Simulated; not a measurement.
# TaTi3Ge8: the cost of one run

Method: DFT PBE, scalar-relativistic, plane waves, PAW.

### Step 1. The structure to begin with

It takes space group C222 (No. 21, orthorhombic). The conventional cell has a = 5.080 Å, b = 8.834 Å, c = 8.676 Å, α = 90.00°, β = 90.00°, γ = 90.00°. Around Ti (site symmetry 222) lie 10 Ge at 2.64 to 2.92 Å. Around Ti (site symmetry 2) lie 10 Ge at 2.64 to 2.93 Å. Ta (site symmetry 222) is surrounded by 10 Ge at 2.66 to 2.94 Å. Around Ge (site symmetry 2) lie 3 Ti at 2.64 to 2.86 Å and 5 Ge at 2.65 to 2.95 Å and 2 Ta at 2.94 Å. Around Ge (site symmetry 2) lie 4 Ti at 2.65 to 2.92 Å and 5 Ge at 2.65 to 2.91 Å and 1 Ta at 2.90 Å. Ge (site symmetry 2) is surrounded by 5 Ge at 2.65 to 2.96 Å and 2 Ta at 2.66 Å and 3 Ti at 2.90 to 2.92 Å. Ge (site symmetry 2) is surrounded by 5 Ti at 2.64 to 2.93 Å and 5 Ge at 2.65 to 2.90 Å.

As a file:

```
Ti Ta Ge
1.0
     2.53978   -4.41700    0.00000
     2.53978    4.41700    0.00000
     0.00000    0.00000    8.67640
Ti Ta Ge
3 1 8
Direct
  0.50000 0.50000 0.50000
  0.00000 0.50000 0.24943
  0.50000 0.00000 0.75057
  0.00000 0.00000 0.00000
  0.50000 0.50000 0.83019
  0.00000 0.00000 0.33388
  0.00000 0.50000 0.91266
  0.50000 0.00000 0.41880
  0.00000 0.50000 0.58120
  0.50000 0.00000 0.08734
  0.50000 0.50000 0.16981
  0.00000 0.00000 0.66612
```

The cell was relaxed beforehand at this level, from a generated guess; it needn't be the stable form of this composition. At a tolerance of 0.05 Å it has space group C222 (No. 21); it has 16.22 Å³/atom, an uncorrected energy of -0.37 eV/atom over the elements.

### Step 2. Bands, states and charges

File input.yaml:

```yaml
crystal:
  lattice:
    - [2.5397836633, -4.4170011625, 0.0]
    - [2.5397836633, 4.4170011625, 0.0]
    - [0.0, 0.0, 8.6764032178]
  atoms:
    - { symbol: Ti, position: [0.5, 0.5, 0.5] }
    - { symbol: Ti, position: [0.0, 0.5, 0.2494331839] }
    - { symbol: Ti, position: [0.5, 0.0, 0.7505668161] }
    - { symbol: Ta, position: [0.0, 0.0, 0.0] }
    - { symbol: Ge, position: [0.5, 0.5, 0.8301852139] }
    - { symbol: Ge, position: [0.0, 0.0, 0.3338762777] }
    - { symbol: Ge, position: [0.0, 0.5, 0.9126579214] }
    - { symbol: Ge, position: [0.5, 0.0, 0.4187958087] }
    - { symbol: Ge, position: [0.0, 0.5, 0.5812041913] }
    - { symbol: Ge, position: [0.5, 0.0, 0.0873420786] }
    - { symbol: Ge, position: [0.5, 0.5, 0.1698147861] }
    - { symbol: Ge, position: [0.0, 0.0, 0.6661237223] }
basis:
  ecutwfc: 420
kpoints:
  mp_grid: { grid: [8, 8, 6] }
  band_path:
    path:
      - [[0.0, 0.0, 0.0], [-0.5, 0.5, 0.0], [-0.33265677, 0.66734323, 0.0]]
      - [[0.33265677, 0.33265677, 0.0], [0.0, 0.0, 0.0], [0.0, 0.0, 0.5], [0.33265677, 0.33265677, 0.5]]
      - [[-0.33265677, 0.66734323, 0.5], [-0.5, 0.5, 0.5], [-0.5, 0.5, 0.0]]
      - [[0.0, 0.0, 0.0], [0.0, 0.5, 0.0], [0.0, 0.5, 0.5], [0.0, 0.0, 0.5], [-0.5, 0.5, 0.5]]
    npoints: 10
hamiltonian:
  xc: pbe
scf:
  occupations: { method: gaussian, width: 0.1 }
  n_extra_bands: 30
output:
  forces: true
  stress: true
  eigenvalues: true
  populations: true
  dos: { projected: true, de: 0.02, nscf_kmesh: { grid: [10, 10, 8] } }
  bader: false
```

Command:

```console
$ dft run input.yaml --threads 4 --pin off --max-ram 8192MiB --backend cpu --events-out ev --progress --plain --runs-dir out
```

**Question.** How long does this run take on 4 threads of AMD EPYC (Zen 3), shared host, and how much memory does it need?

About 5 min, with a peak of 2.6 GiB.
